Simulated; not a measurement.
# GeH2Cl− (SMILES [Cl][GeH2-]): levels of theory compared

Aim: a comparison of 6 runs (B3LYP/STO-3G, BLYP/STO-3G, UPBE0/STO-3G, r2SCAN/STO-3G, revPBE/STO-3G, UMP2/STO-3G) of GeH2Cl−. 

The results are computed with an electronic-structure code.

6 further runs of the same task are left out: 5 that didn't finish, 1 set aside as unsound or not needed.

## Step 1: The system as given

The species is GeH2Cl− (4 atoms), meant as a singlet with charge -1. As SMILES, `[Cl][GeH2-]`. The Ge2–Cl1 distance was set to 3.481 Å, away from the relaxed value. At this shape a bond of the SMILES string is far longer than usual.

Bond lengths: Ge2–H3 1.756 Å, Ge2–H4 1.757 Å. Angles: H3–Ge2–H4 86.7°. A long bond or contact: Cl1–Ge2 3.481 Å.

## Step 2: A single-point energy at B3LYP/STO-3G (run 1)

run.yaml reads:

```yaml
crystal:
  periodic: [false, false, false]
  atoms:
    - {symbol: Cl, position_ang: [-2.367144, 0.987883, 1.603538]}
    - {symbol: Ge, position_ang: [0.036260, -0.806600, -0.163840]}
    - {symbol: H, position_ang: [0.151880, 0.384060, -1.448900]}
    - {symbol: H, position_ang: [1.377880, 0.032810, 0.598330]}
basis:
  gaussian: {orbitals: STO-3G}
total_charge: -1
hamiltonian: {xc: {name: B3LYP}}
accuracy: high
```

Command:

```
$ dft run run.yaml --threads 1 --pin off --max-ram 2610MiB --events-out events.jsonl --progress --plain --runs-dir runs
```

What it wrote:

```text
Warning: RAYON_NUM_THREADS=1 ignored (pool sized by the plan → 1); use --threads N
Functional definition: B3LYP
  name "B3LYP"
  parameter a0 = 0.2
  parameter ax = 0.72
  parameter ac = 0.81
  exchange = (1 - a0 - ax)*slater_x + ax*b88_x + a0*exact_x
  correlation = (1 - ac)*vwn_rpa_c + ac*lyp_c
389 factors; integrals over basis functions are off by at most 1.2e-8 eV
mean field evaluation 1: about -68224.6786 eV, gradient 8.6e1 eV
mean field evaluation 2: about -68154.7952 eV, gradient 4.3e1 eV
mean field evaluation 4: about -68269.3066 eV, gradient 4.9e1 eV
mean field evaluation 8: about -68279.9636 eV, gradient 1.2e0 eV
mean field evaluation 16: about -68279.9544 eV, gradient 1.9e-1 eV
mean field evaluation 32: about -68279.9547 eV, gradient 3.2e-6 eV
mean field -68279.95472297 eV, -2509.2420542534 hartree, gradient 5.0e-8 eV, S^2 0.000000; 2 other end points of the search recorded, 0 dependent functions left out
reference -68279.95475283 eV, -2509.2420553508 hartree; 26, 26 occupied and 3, 3 virtual orbitals, 389 factors
Total energy: -68279.95475283 eV, -2509.2420553508 hartree
```

It took 2 s on 1 thread of Arm Neoverse V1, shared host; peak memory 0.096 GiB.

## Step 3: A single-point energy at BLYP/STO-3G (run 2)

Edit run.yaml of step 2 so:

```diff
@@ -8,5 +8,7 @@
 basis:
-  gaussian: {orbitals: STO-3G}
+  gaussian:
+    orbitals: STO-3G
 total_charge: -1
-hamiltonian: {xc: {name: B3LYP}}
+hamiltonian:
+  xc: {name: BLYP}
 accuracy: high
```

Command:

```
$ dft run run.yaml --threads 1 --pin off --max-ram 2610MiB --events-out events.jsonl --progress --plain --runs-dir runs
```

What it wrote:

```text
Warning: RAYON_NUM_THREADS=1 ignored (pool sized by the plan → 1); use --threads N
Functional definition: BLYP
  name "BLYP"
  parameter beta = 0.0042
  parameter a = 0.04918
  parameter b = 0.132
  parameter c = 0.2533
  parameter d = 0.349
  exchange = b88_x(beta = beta)
  correlation = lyp_c(a = a, b = b, c = c, d = d)
389 factors; integrals over basis functions are off by at most 1.2e-8 eV
mean field evaluation 1: about -68000.2806 eV, gradient 2.9e2 eV
mean field evaluation 2: about -68202.7528 eV, gradient 5.3e1 eV
mean field evaluation 4: about -68241.0952 eV, gradient 7.3e1 eV
mean field evaluation 8: about -68245.9616 eV, gradient 6.9e1 eV
mean field evaluation 16: about -68276.1579 eV, gradient 2.0e-1 eV
mean field evaluation 32: about -68233.9947 eV, gradient 6.0e1 eV
mean field -68276.15763712 eV, -2509.1025139222 hartree, gradient 1.3e-8 eV, S^2 0.000000; 6 other end points of the search recorded, 0 dependent functions left out
reference -68276.15767807 eV, -2509.1025154272 hartree; 26, 26 occupied and 3, 3 virtual orbitals, 389 factors
Total energy: -68276.15767807 eV, -2509.1025154272 hartree
```

Wall time 2.3 s (1 thread of Arm Neoverse V1, shared host); peak memory 0.095 GiB.

Runs 3 to 5 aren't shown in full; the table further down has their settings and results.

## Step 4: The energy at UMP2/STO-3G (run 6)

input.yaml reads:

```yaml
crystal:
  periodic: [false, false, false]
  atoms:
    - {symbol: Cl, position_ang: [-2.367144, 0.987883, 1.603538]}
    - {symbol: Ge, position_ang: [0.036260, -0.806600, -0.163840]}
    - {symbol: H, position_ang: [0.151880, 0.384060, -1.448900]}
    - {symbol: H, position_ang: [1.377880, 0.032810, 0.598330]}
basis:
  gaussian:
    orbitals: STO-3G
total_charge: -1
magnetization:
  spin_polarized: true
  initial_magnetization: 0
correlation:
  method: mp2
  frozen_orbitals: {Cl: 5, Ge: 9, H: 0}
accuracy: high
```

Command:

```
$ dft run input.yaml --threads 1 --pin off --max-ram 2610MiB --events-out events.jsonl --progress --plain --runs-dir runs
```

What it wrote:

```text
Warning: RAYON_NUM_THREADS=1 ignored (pool sized by the plan → 1); use --threads N
Functional definition: HF
  name "HF"
  exchange = exact_x
  correlation = 0
389 factors; integrals over basis functions are off by at most 1.2e-8 eV
mean field evaluation 1: about -68226.3467 eV, gradient 5.8e0 eV
mean field evaluation 2: about -68226.3631 eV, gradient 5.8e0 eV
mean field evaluation 4: about -68226.9108 eV, gradient 4.5e-1 eV
mean field evaluation 8: about -68226.9158 eV, gradient 4.9e-6 eV
mean field evaluation 16: about -68226.9155 eV, gradient 5.3e-2 eV
mean field -68226.91577621 eV, -2507.2929089113 hartree, gradient 4.0e-8 eV, S^2 0.000000; 2 other end points of the search recorded, 0 dependent functions left out
14 core orbitals not correlated: weight in the atoms' cores, before any rotation towards them, 1.000 or more for the frozen orbitals, at most 0.000 for the correlated occupied ones
reference -68226.91577621 eV, -2507.2929089113 hartree; 12, 12 occupied and 3, 3 virtual orbitals, 389 factors
second order -1.09245642 eV of doubles, -0.00000000 eV of singles
Total energy: -68228.00823263 eV, -2507.3330559443 hartree
```

Wall time 0.32 s (1 thread of Arm Neoverse V1, shared host).

## Step 5: Overview of the runs

| run | level | frozen core orbitals | energy (Eh) | wall time |
| --- | --- | --- | --- | --- |
| 1 | B3LYP/STO-3G | – | -2509.242055 | 2 s |
| 2 | BLYP/STO-3G | – | -2509.102515 | 2.3 s |
| 3 | UPBE0/STO-3G | – | -2508.901771 | 3.6 s |
| 4 | r2SCAN/STO-3G | – | -2509.317506 | 5.4 s |
| 5 | revPBE/STO-3G | – | -2508.990793 | 3.9 s |
| 6 | UMP2/STO-3G | 14 | -2507.333056 | 0.32 s |

## Step 6: What came out

| quantity | value |
| --- | --- |
| run 6: total energy | -2507.33306 Eh |
| run 6: correlation energy (14 core orbitals frozen) | -40.1 mEh |

In words: Totals of different functionals can't be ranked against each other. In runs 1, 2, 3, 4, 5, 6 the basis is minimal, so the values are rough. All runs together took 18 s, the longest 5.4 s.
